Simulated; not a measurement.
# AgOs2: a trial structure relaxed, part 3 of 4

Where does AgOs2 go from the start given, 2H molybdenite type (P6_3/mmc, No. 194)?

DFT PBE, scalar-relativistic, plane waves, PAW.

## (4) Relaxing cell and atoms

File input.yaml:

```yaml
crystal:
  lattice:
    - [2.7667528195, 0.0, 0.0]
    - [-1.3833764097, 2.3960782277, 0.0]
    - [0.0, 0.0, 13.9344921756]
  atoms:
    - { symbol: Ag, position: [0.3333333333, 0.6666666667, 0.25] }
    - { symbol: Ag, position: [0.6666666667, 0.3333333333, 0.75] }
    - { symbol: Os, position: [0.3333333333, 0.6666666667, 0.5735765668] }
    - { symbol: Os, position: [0.6666666667, 0.3333333333, 0.0735765668] }
    - { symbol: Os, position: [0.3333333333, 0.6666666667, 0.9264234332] }
    - { symbol: Os, position: [0.6666666667, 0.3333333333, 0.4264234332] }
basis:
  ecutwfc: 420
kpoints:
  mp_grid: { grid: [18, 18, 4] }
hamiltonian:
  xc: pbe
scf:
  occupations: { method: gaussian, width: 0.1 }
output:
  forces: true
  stress: true
  eigenvalues: true
relax:
  adjacent_minimum: "off"
  f_tol: 0.01
  max_steps: 80
  cell: { stress_tol: 0.05 }
```

On the command line:

```sh
> dft run input.yaml --threads 1 --pin off --max-ram 2560MiB --backend cpu --events-out ev --progress --plain --runs-dir out
```

Log:

```text
Warning: RAYON_NUM_THREADS=1 ignored (pool sized by the plan → 1); use --threads N
Engine: dft, aarch64-unknown-linux-gnu
Pseudopotentials: kind: paw
Pseudopotential: Ag, paw, valence charge 19, recommended cutoff 420 eV (normal), Ag.paw
Pseudopotential: Os, paw, valence charge 16, recommended cutoff 420 eV (normal), Os.paw
Functional definition: PBE
  parameter kappa = 0.804
  parameter beta = 0.06672455060314922
  exchange = pbe_x(kappa = kappa, mu = beta*pi^2/3)
  correlation = pbe_c(beta = beta)
Crystal: 6 atoms, lattice volume = 92.377 Å³
Basis set: ecut = 420 eV, 1823 PW (Γ), exchange–correlation on 40×40×192 points (8 copies of the dense FFT grid, shifted against one another)
Bands: 62, of which v1, the nominal top of the filled ones, is band 51 counted from 1 (50 counted from 0)
Symmetry: 24 space group operations
Space group: P63/mmc (ITA 194), of the structure as read, at distance tolerance 4.5e-5 Å
k-points: 111 of 1296
Non-local potential: Ag, projectors of the file, l = 0: 3, l = 1: 2, l = 2: 2, l = 3: 1
Non-local potential: Os, projectors of the file, l = 0: 3, l = 1: 2, l = 2: 2, l = 3: 1
PAW form: soft (Blöchl's): semilocal exchange-correlation on the pseudo side does not see the compensation charge
PAW one-centre angular grid: Ag, 590 points (default); XC on 64 Gauss nodes
PAW one-centre angular grid: Os, 590 points (default); XC on 64 Gauss nodes
Initial density: superposition of atomic densities (neutral atoms: chi_scale 0, normalization atom), corrected by the library's trained network
Initial wavefunctions: pseudopotential atomic-orbital guess
Functional: x = pbe(κ = 0.804, μ = 0.2195149727645171), c = pbe(β = 0.06672455060314922)
SCF iter   1: F=—  HF=-60717.087628 eV  |F-HF|=—  |Δ(HF+E_count)|=         —  Δρ=9.72e-3  dr2=1.87e-1  ethr=1.77e-3  ⟨swp⟩=5.6  Hψ=22281  notcnv=0  defer=56
preconditioner: auto → Kerker (q_TF=auto, 2.774 Å⁻¹)  [metal: Δε(μ)=0.003 eV  Ē_g=7.405 eV  σ=0.100 eV  W_gap=0.02  n_scr=42 (ndim 8)  ℏωp=28.4 eV  f_vac=0.000  D(μ)=5.39/eV (n_scr^D=68)]
SCF iter   2: F=—  HF=-60717.082055 eV  |F-HF|=—  |Δ(HF+E_count)|=   5.57e-3  Δρ=5.87e-3  dr2=9.06e-2  ethr=1.83e-4  ⟨swp⟩=1.0  Hψ=7992  notcnv=0  defer=58
SCF iter   3: F=—  HF=-60717.072456 eV  |F-HF|=—  |Δ(HF+E_count)|=   9.60e-3  Δρ=1.25e-3  dr2=5.99e-3  ethr=8.89e-5  ⟨swp⟩=1.7  Hψ=6910  notcnv=0  defer=58
SCF iter   4: F=—  HF=-60717.071519 eV  |F-HF|=—  |Δ(HF+E_count)|=   9.38e-4  Δρ=5.39e-4  dr2=2.43e-4  ethr=5.87e-6  ⟨swp⟩=2.0  Hψ=7983  notcnv=0  defer=58
SCF iter   5: F=—  HF=-60717.071488 eV  |F-HF|=—  |Δ(HF+E_count)|=   3.10e-5  Δρ=1.14e-4  dr2=5.38e-6  ethr=2.39e-7  ⟨swp⟩=2.0  Hψ=11418  notcnv=0  defer=58
SCF iter   6: F=—  HF=-60717.071440 eV  |F-HF|=—  |Δ(HF+E_count)|=   4.77e-5  Δρ=2.32e-5  dr2=5.13e-7  ethr=5.28e-9  ⟨swp⟩=2.0  Hψ=11262  notcnv=0  defer=79
SCF iter   7: F=-60717.071440 eV  HF=-60717.071440 eV  |F-HF|=2.18e-11  |Δ(HF+E_count)|=   6.89e-8  Δρ=4.05e-6  dr2=9.79e-9  ethr=9.80e-11  ⟨swp⟩=8.8  Hψ=25532  notcnv=0
SCF 1 converged in 7 iterations: F = -60717.071440 eV  dr2 = 9.79e-9
relax step   1: F+E_penalty+E_count = -60717.07144002 eV  Δ(F+E_penalty+E_count) = +0.000e0 eV  max|allowed force component| = 3.246e-1 eV/Å  Δτ_max = 0.0000 Å  P = -0.585 GPa  Ω = 92.377 Å³  (7 SCF iters, dr2 threshold 1.00e-7 eV, accepted)
Crystal: 6 atoms, lattice volume = 92.714 Å³
Basis set: ecut = 420 eV, 1835 PW (Γ), exchange–correlation on 40×40×192 points (8 copies of the dense FFT grid, shifted against one another)
Initial density: handed on by an earlier stage of this run
Initial wavefunctions: those handed on with the density
iter 1 solved again at ethr=5.14e-6 eV; its pass at ethr=3.10e-3 eV (dr2=5.24e-3 eV) is discarded
SCF iter   1: F=—  HF=-60717.069732 eV  |F-HF|=—  |Δ(HF+E_count)|=         —  Δρ=2.15e-3  dr2=5.11e-3  ethr=5.14e-6  ⟨swp⟩=2.0  Hψ=24289  notcnv=0
preconditioner: auto → Kerker (q_TF=auto, 2.772 Å⁻¹)  [metal: Δε(μ)=0.002 eV  Ē_g=7.366 eV  σ=0.100 eV  W_gap=0.01  n_scr=42 (ndim 8)  ℏωp=28.3 eV  f_vac=0.000  D(μ)=4.83/eV (n_scr^D=54)]
SCF iter   2: F=—  HF=-60717.068934 eV  |F-HF|=—  |Δ(HF+E_count)|=   7.98e-4  Δρ=1.19e-3  dr2=1.81e-3  ethr=5.01e-6  ⟨swp⟩=1.0  Hψ=6882  notcnv=0
SCF iter   3: F=—  HF=-60717.068465 eV  |F-HF|=—  |Δ(HF+E_count)|=   4.69e-4  Δρ=2.45e-4  dr2=1.10e-4  ethr=1.78e-6  ⟨swp⟩=2.0  Hψ=9814  notcnv=0
SCF iter   4: F=—  HF=-60717.068379 eV  |F-HF|=—  |Δ(HF+E_count)|=   8.62e-5  Δρ=7.71e-5  dr2=4.51e-6  ethr=1.08e-7  ⟨swp⟩=2.0  Hψ=9867  notcnv=0
iter 5 did not close the SCF: its close was put off for the readings that it lacked (scf_convergence_deferred on its scf_iter line)
SCF iter   5: F=-60717.068378 eV  HF=-60717.068379 eV  |F-HF|=1.07e-7  |Δ(HF+E_count)|=   5.45e-7  Δρ=1.58e-5  dr2=2.44e-7  ethr=4.42e-9  ⟨swp⟩=2.2  Hψ=10111  notcnv=0
SCF iter   6: F=-60717.068378 eV  HF=-60717.068379 eV  |F-HF|=9.18e-9  |Δ(HF+E_count)|=   1.78e-8  Δρ=2.75e-6  dr2=1.47e-8  ethr=2.39e-10  ⟨swp⟩=2.1  Hψ=21450  notcnv=0
SCF 2 converged in 6 iterations: F = -60717.068378 eV  dr2 = 1.47e-8
relax step   2: F+E_penalty+E_count = -60717.06837849 eV  Δ(F+E_penalty+E_count) = +3.062e-3 eV  max|allowed force component| = 4.133e-1 eV/Å  Δτ_max = 0.0219 Å  P = +0.666 GPa  Ω = 92.714 Å³  energy of the carried Pulay correction = -1.582e-4 eV  (6 SCF iters, dr2 threshold 6.00e-7 eV, rejected (line search))
Crystal: 6 atoms, lattice volume = 92.511 Å³
iter 1 solved again at ethr=1.57e-6 eV; its pass at ethr=3.10e-3 eV (dr2=1.60e-3 eV) is discarded
SCF iter   1: F=—  HF=-60717.078150 eV  |F-HF|=—  |Δ(HF+E_count)|=         —  Δρ=1.20e-3  dr2=1.60e-3  ethr=1.57e-6  ⟨swp⟩=2.0  Hψ=23694  notcnv=0
preconditioner: auto → Kerker (q_TF=auto, 2.773 Å⁻¹)  [metal: Δε(μ)=0.006 eV  Ē_g=7.348 eV  σ=0.100 eV  W_gap=0.03  n_scr=42 (ndim 8)  ℏωp=28.4 eV  f_vac=0.000  D(μ)=4.94/eV (n_scr^D=54)]
SCF iter   2: F=—  HF=-60717.077904 eV  |F-HF|=—  |Δ(HF+E_count)|=   2.45e-4  Δρ=6.63e-4  dr2=5.68e-4  ethr=1.57e-6  ⟨swp⟩=1.0  Hψ=6882  notcnv=0
SCF iter   3: F=—  HF=-60717.077751 eV  |F-HF|=—  |Δ(HF+E_count)|=   1.53e-4  Δρ=1.39e-4  dr2=3.48e-5  ethr=5.57e-7  ⟨swp⟩=2.0  Hψ=9808  notcnv=0
SCF iter   4: F=—  HF=-60717.077675 eV  |F-HF|=—  |Δ(HF+E_count)|=   7.56e-5  Δρ=4.32e-5  dr2=1.40e-6  ethr=3.41e-8  ⟨swp⟩=2.0  Hψ=9862  notcnv=0
SCF iter   5: F=—  HF=-60717.077676 eV  |F-HF|=—  |Δ(HF+E_count)|=   6.79e-7  Δρ=8.71e-6  dr2=7.15e-8  ethr=1.37e-9  ⟨swp⟩=2.2  Hψ=10161  notcnv=0
SCF iter   6: F=—  HF=-60717.077676 eV  |F-HF|=—  |Δ(HF+E_count)|=   5.05e-9  Δρ=1.54e-6  dr2=4.41e-9  ethr=7.01e-11  ⟨swp⟩=2.1  Hψ=9251  notcnv=0
SCF iter   7: F=—  HF=-60717.077676 eV  |F-HF|=—  |Δ(HF+E_count)|=  3.57e-10  Δρ=3.25e-7  dr2=3.95e-10  ethr=4.32e-12  ⟨swp⟩=1.3  Hψ=7201  notcnv=0
SCF iter   8: F=-60717.077676 eV  HF=-60717.077676 eV  |F-HF|=5.82e-11  |Δ(HF+E_count)|=  7.28e-12  Δρ=1.23e-7  dr2=3.77e-11  ethr=1.00e-12  ⟨swp⟩=4.1  Hψ=21706  notcnv=0
SCF 3 converged in 8 iterations: F = -60717.077676 eV  dr2 = 3.77e-11
relax step   3: F+E_penalty+E_count = -60717.07767581 eV  Δ(F+E_penalty+E_count) = -6.236e-3 eV  max|allowed force component| = 1.596e-2 eV/Å  Δτ_max = 0.0097 Å  P = -0.028 GPa  Ω = 92.511 Å³  energy of the carried Pulay correction = -6.326e-5 eV  (8 SCF iters, accepted)
Crystal: 6 atoms, lattice volume = 92.514 Å³
iter 1 solved again at ethr=3.14e-9 eV; its pass at ethr=3.10e-3 eV (dr2=3.20e-6 eV) is discarded
SCF iter   1: F=—  HF=-60717.077742 eV  |F-HF|=—  |Δ(HF+E_count)|=         —  Δρ=4.16e-5  dr2=3.82e-6  ethr=3.14e-9  ⟨swp⟩=2.6  Hψ=26079  notcnv=0
preconditioner: auto → Kerker (q_TF=auto, 2.773 Å⁻¹)  [metal: Δε(μ)=0.001 eV  Ē_g=7.351 eV  σ=0.100 eV  W_gap=0.01  n_scr=42 (ndim 8)  ℏωp=28.4 eV  f_vac=0.000  D(μ)=4.93/eV (n_scr^D=54)]
SCF iter   2: F=—  HF=-60717.077692 eV  |F-HF|=—  |Δ(HF+E_count)|=   4.99e-5  Δρ=2.62e-5  dr2=1.82e-6  ethr=3.14e-9  ⟨swp⟩=1.0  Hψ=6890  notcnv=0
SCF iter   3: F=—  HF=-60717.077691 eV  |F-HF|=—  |Δ(HF+E_count)|=   3.80e-7  Δρ=4.09e-6  dr2=5.24e-8  ethr=1.78e-9  ⟨swp⟩=2.0  Hψ=9710  notcnv=0
iter 4 did not close the SCF: its close was put off for the readings that it lacked (scf_convergence_deferred on its scf_iter line)
SCF iter   4: F=-60717.077691 eV  HF=-60717.077691 eV  |F-HF|=7.06e-9  |Δ(HF+E_count)|=   7.25e-9  Δρ=1.96e-6  dr2=7.94e-9  ethr=5.13e-11  ⟨swp⟩=2.0  Hψ=9587  notcnv=0
iter 5 did not close the SCF: its close was put off for the readings that it lacked (scf_convergence_deferred on its scf_iter line)
SCF iter   5: F=-60717.077691 eV  HF=-60717.077691 eV  |F-HF|=5.24e-10  |Δ(HF+E_count)|=   1.14e-9  Δρ=5.96e-7  dr2=6.88e-10  ethr=7.79e-12  ⟨swp⟩=1.4  Hψ=8061  notcnv=0
SCF iter   6: F=-60717.077691 eV  HF=-60717.077691 eV  |F-HF|=3.64e-11  |Δ(HF+E_count)|=  2.04e-10  Δρ=1.45e-7  dr2=8.01e-11  ethr=1.00e-12  ⟨swp⟩=1.1  Hψ=17029  notcnv=0
SCF 4 converged in 6 iterations: F = -60717.077691 eV  dr2 = 8.01e-11
relax step   4: F+E_penalty+E_count = -60717.07769132 eV  Δ(F+E_penalty+E_count) = -1.551e-5 eV  max|allowed force component| = 8.087e-4 eV/Å  Δτ_max = 0.0004 Å  P = -0.001 GPa  Ω = 92.514 Å³  energy of the carried Pulay correction = -6.445e-5 eV  (6 SCF iters, dr2 threshold 3.10e-8 eV, accepted)
Initial wavefunctions: pseudopotential atomic-orbital guess (no wavefunctions were taken with the density)
iter 1 solved again at ethr=1.95e-7 eV; its pass at ethr=3.10e-3 eV (dr2=1.98e-4 eV) is discarded
SCF iter   1: F=—  HF=-60717.077807 eV  |F-HF|=—  |Δ(HF+E_count)|=         —  Δρ=7.04e-5  dr2=9.70e-8  ethr=1.95e-7  ⟨swp⟩=3.0  Hψ=38429  notcnv=0
eigensolver tolerance schedule: the retry pair's looser diagonalisation over-reported the residual by 2045.53 of it (diagonalisation noise at 0.15 of the residual, at the tolerance the schedule requests for it); recorded, not acted on — ethr = c·dr2/N_el stays at c = 1.0e-1
SCF iter   2: F=—  HF=-60717.077752 eV  |F-HF|=—  |Δ(HF+E_count)|=   5.48e-5  Δρ=3.58e-5  dr2=2.51e-8  ethr=9.51e-11  ⟨swp⟩=2.4  Hψ=11570  notcnv=0
SCF iter   3: F=—  HF=-60717.077755 eV  |F-HF|=—  |Δ(HF+E_count)|=   2.84e-6  Δρ=3.76e-7  dr2=7.72e-11  ethr=2.46e-11  ⟨swp⟩=1.0  Hψ=6882  notcnv=0
iter 4 did not close the SCF: its close was put off for the readings that it lacked (scf_convergence_deferred on its scf_iter line)
SCF iter   4: F=-60717.077755 eV  HF=-60717.077755 eV  |F-HF|=7.28e-12  |Δ(HF+E_count)|=  3.64e-11  Δρ=1.06e-7  dr2=4.46e-12  ethr=1.00e-12  ⟨swp⟩=1.0  Hψ=6882  notcnv=0
iter 5 did not close the SCF: its close was put off for the readings that it lacked (scf_convergence_deferred on its scf_iter line)
SCF iter   5: F=-60717.077755 eV  HF=-60717.077755 eV  |F-HF|=0.00e0  |Δ(HF+E_count)|=  7.28e-12  Δρ=3.63e-8  dr2=6.55e-13  ethr=1.00e-12  ⟨swp⟩=1.0  Hψ=6882  notcnv=0
iter 6 did not close the SCF: its close was put off for the readings that it lacked (scf_convergence_deferred on its scf_iter line)
SCF iter   6: F=-60717.077755 eV  HF=-60717.077755 eV  |F-HF|=0.00e0  |Δ(HF+E_count)|=  1.46e-11  Δρ=6.63e-9  dr2=1.05e-13  ethr=1.00e-12  ⟨swp⟩=1.0  Hψ=6882  notcnv=0
iter 7 did not close the SCF: its close was put off for the readings that it lacked (scf_convergence_deferred on its scf_iter line)
SCF iter   7: F=-60717.077755 eV  HF=-60717.077755 eV  |F-HF|=1.46e-11  |Δ(HF+E_count)|=  2.91e-11  Δρ=1.52e-9  dr2=1.17e-14  ethr=1.00e-12  ⟨swp⟩=1.0  Hψ=6882  notcnv=0
SCF iter   8: F=-60717.077755 eV  HF=-60717.077755 eV  |F-HF|=0.00e0  |Δ(HF+E_count)|=    0.00e0  Δρ=8.16e-10  dr2=1.00e-15  ethr=1.00e-12  ⟨swp⟩=1.0  Hψ=14208  notcnv=0
SCF 5 converged in 8 iterations: F = -60717.077755 eV  dr2 = 1.00e-15
relax step   5: F+E_penalty+E_count = -60717.07775458 eV  Δ(F+E_penalty+E_count) = -6.327e-5 eV  max|allowed force component| = 8.007e-4 eV/Å  Δτ_max = 0.0000 Å  P = -0.002 GPa  Ω = 92.514 Å³  stress off target by 1.10e-2 GPa  SCF on the basis re-selected at this cell (its energy is not comparable with the rows above)  (8 SCF iters)
basis re-selected at this cell: Δ(F+E_penalty+E_count) = -6.327e-5 eV, ΔP = -0.000 GPa vs the last step (what re-selecting the basis moved, of the pressure what is left beyond the Pulay correction that the steps carried, after the strain that the cell walked since its last selection, with what the two solves' SCF thresholds leave and, on support functions, any second-order correction that the steps lacked; it is no measure of the basis error at this ecutwfc). This SCF's stress stands 1.10e-2 GPa from its target on what of the cell is left free (relax.cell.stress_tol is 5.00e-2 GPa) and its largest allowed force component is 8.01e-4 eV/Å (relax.f_tol is 1.00e-2 eV/Å): within both
SCF converged after 8 iterations
Free energy (F): -60717.077755 eV
Harris-Foulkes:  -60717.077755 eV  (|F-HF|=0.00e0)
Internal energy: -60717.053112 eV  (E = F + TS)
E sigma→0 (E₀):  -60717.065433 eV
Entropy (-TS):   -0.024643 eV (-4.107 meV/atom)
Fermi energy:    22.052796 eV
--- Per-component energies (eV) ---
  E_band       = -800.999233
  E_kinetic    = 3300.030068
  E_local      = -7800.117241  (includes V_loc(G=0)·N_el)
  E_nonlocal   = 149.827085
  E_hartree    = 3405.419642
  E_xc         = -1435.726476
  E_vxc        = -1604.956809  (∫ρ·V_xc dr)
  E_paw        = -43848.527396  (= ΣΔE_a)
  E_vpaw       = -1656.621982  (= ΣTr[D̂ρ^β])
  E_aug_tail   = 0.000361  (compensation charges beyond the density's cutoff)
  E_ewald      = -14487.959155
  E_smearing   = -0.024643  (= −TS)
  E_closure    = 0.000000  (closes the sum)
  Σ components = -60717.077755   (vs F -60717.077755, Δ=0.00e0)
--- Forces (eV/Å), atoms counted from 1 ---
  atom   1  Ag     0.00000000     0.00000000     0.00000000
  atom   2  Ag    -0.00000000    -0.00000000    -0.00000000
  atom   3  Os    -0.00000000     0.00000000     0.00080072
  atom   4  Os     0.00000000    -0.00000000     0.00080072
  atom   5  Os    -0.00000000     0.00000000    -0.00080072
  atom   6  Os     0.00000000    -0.00000000    -0.00080072
  max |Σ_I F_I| component: 2.78e-17 eV/Å
--- Stress (GPa, compression-positive) ---
       -0.008242       0.000000       0.000000
        0.000000      -0.008242      -0.000000
        0.000000      -0.000000       0.010973
  P = ⅓ Tr σ = -0.0018 GPa (-0.018 kbar)
--- Band table (eV; the first three rows and the last of 111) ---
  k-point 0: bands = ["-70.1867", "-70.1867", "-64.4604", "-64.4603", "-64.3696", "-64.3696", "-33.6586", "-33.6586", "-33.5494", "-33.5494", "-33.5494", "-33.5494", "-24.2824", "-24.2808", "-23.5671", "-23.5671", "-23.5670", "-23.5670", "-23.5202", "-23.5185", "-23.4233", "-23.4233", "-23.4232", "-23.4232", "12.1685", "12.5922", "13.9909", "14.5395", "15.0013", "15.1696", "16.8497", "17.1190", "17.1190", "17.1329", "17.1329", "17.4676", "18.1757", "18.1757", "18.2758", "18.2758", "18.7488", "19.0881", "19.0881", "19.1420", "19.2859", "19.2859", "19.3236", "19.3236", "19.3364", "19.3364", "20.1201", "21.6254", "21.8043", "21.8043", "21.9083", "21.9083", "23.5695", "23.5695", "23.5960", "23.5960", "27.1866", "30.0069"]
  k-point 1: bands = ["-70.1867", "-70.1867", "-64.4603", "-64.4603", "-64.3696", "-64.3696", "-33.6586", "-33.6586", "-33.5494", "-33.5494", "-33.5494", "-33.5494", "-24.2821", "-24.2810", "-23.5670", "-23.5670", "-23.5670", "-23.5670", "-23.5199", "-23.5187", "-23.4232", "-23.4232", "-23.4232", "-23.4232", "12.2163", "12.5092", "14.1012", "14.4836", "15.0208", "15.1401", "16.8949", "17.1211", "17.1211", "17.1309", "17.1309", "17.2988", "18.1885", "18.1885", "18.2589", "18.2589", "18.8931", "19.1169", "19.1169", "19.1268", "19.2534", "19.2534", "19.3274", "19.3274", "19.3394", "19.3394", "20.2979", "21.3646", "21.8199", "21.8199", "21.8935", "21.8935", "23.5734", "23.5734", "23.5922", "23.5922", "27.5506", "29.4611"]
  k-point 2: bands = ["-70.1867", "-70.1867", "-64.4603", "-64.4603", "-64.3696", "-64.3696", "-33.6586", "-33.6586", "-33.5494", "-33.5494", "-33.5494", "-33.5494", "-24.2816", "-24.2816", "-23.5670", "-23.5670", "-23.5670", "-23.5670", "-23.5193", "-23.5193", "-23.4232", "-23.4232", "-23.4232", "-23.4232", "12.3467", "12.3467", "14.3184", "14.3184", "15.0751", "15.0751", "17.0456", "17.0456", "17.1259", "17.1259", "17.1259", "17.1259", "18.2217", "18.2217", "18.2217", "18.2217", "19.0601", "19.0601", "19.1846", "19.1846", "19.1846", "19.1846", "19.3355", "19.3355", "19.3355", "19.3355", "20.7956", "20.7956", "21.8571", "21.8571", "21.8571", "21.8571", "23.5828", "23.5828", "23.5828", "23.5828", "28.4385", "28.4385"]
  k-point 110: bands = ["-70.1628", "-70.1628", "-64.3599", "-64.3599", "-64.3599", "-64.3599", "-33.6929", "-33.6929", "-33.6921", "-33.6921", "-33.6296", "-33.6296", "-24.1388", "-24.1388", "-24.1384", "-24.1384", "-24.0930", "-24.0930", "-23.8105", "-23.8105", "-23.6177", "-23.6177", "-23.6173", "-23.6173", "16.0898", "16.0898", "16.2952", "16.2952", "16.5825", "16.5825", "16.8595", "16.8595", "16.8863", "16.8863", "17.0766", "17.0766", "17.5893", "17.5893", "17.6928", "17.6928", "18.8819", "18.8819", "19.0366", "19.0366", "19.9677", "19.9677", "20.1074", "20.1074", "22.3184", "22.3184", "22.7337", "22.7337", "23.1828", "23.1828", "26.5242", "26.5242", "27.3524", "27.3524", "27.7686", "27.7686", "28.9420", "28.9420"]
--- Relaxed structure (4 steps of the walk, 3 accepted, 1 SCFs on fresh bases) ---
  F+E_penalty+E_count = -60717.07775458 eV   max|allowed force component| = 8.007e-4 eV/Å   (the final SCF, on the basis selected at the relaxed cell)
  cell:  # Å, volume = 92.5138 Å³
    - [2.767945850449801, -2.8879991404609716e-11, 3.143345210904066e-34]
    - [-1.3839729251998898, 2.3971114228036905, -4.293889410902303e-34]
    - [1.583116458297171e-33, -1.583116458297171e-33, 13.943150371250804]
  atoms:
    - { symbol: Ag, position: [0.33333333333333326, 0.6666666666666665, 0.24999999999999997] }
    - { symbol: Ag, position: [0.6666666666666667, 0.3333333333333332, 0.75] }
    - { symbol: Os, position: [0.33333333333333326, 0.6666666666666665, 0.572853394562117] }
    - { symbol: Os, position: [0.6666666666666667, 0.3333333333333332, 0.07285339456211701] }
    - { symbol: Os, position: [0.33333333333333326, 0.6666666666666665, 0.927146605437883] }
    - { symbol: Os, position: [0.6666666666666667, 0.3333333333333332, 0.42714660543788296] }
```

Wall time 2.4 min (1 thread of Arm Neoverse V2, shared host); peak memory 0.68 GiB.

The steps of the relaxation:

```csv
step,E - E(step 1) (eV/cell),largest force component (eV/Å),pressure (GPa),volume (Å³)
1,0.0000,0.3246,-0.59,92.38
2,0.0031,0.4133,0.67,92.71
3,-0.0062,0.0160,-0.03,92.51
4,-0.0063,0.0008,0.00,92.51
5,-0.0063,0.0008,0.00,92.51
```

Step 1 is the start. Step 5 repeats the geometry before it on a plane-wave basis chosen anew for that cell, so its energy need not be comparable with the rows above. Step 2 was tried and not accepted.

|  | before | after | change |
| --- | --- | --- | --- |
| a (Å) | 2.767 | 2.768 | 0.0 % |
| b (Å) | 2.767 | 2.768 | 0.0 % |
| c (Å) | 13.934 | 13.943 | +0.1 % |
| volume (Å³/atom) | 15.40 | 15.42 | +0.1 % |
| shortest distance (Å) | 2.599 | 2.585 | -0.6 % |
| space group (0.01 Å) | P6_3/mmc | P6_3/mmc | same |

Forces and stress were held to the start's 24 operations: a distortion of lower symmetry was not tested.

(Part 3 of 4 ends here.)
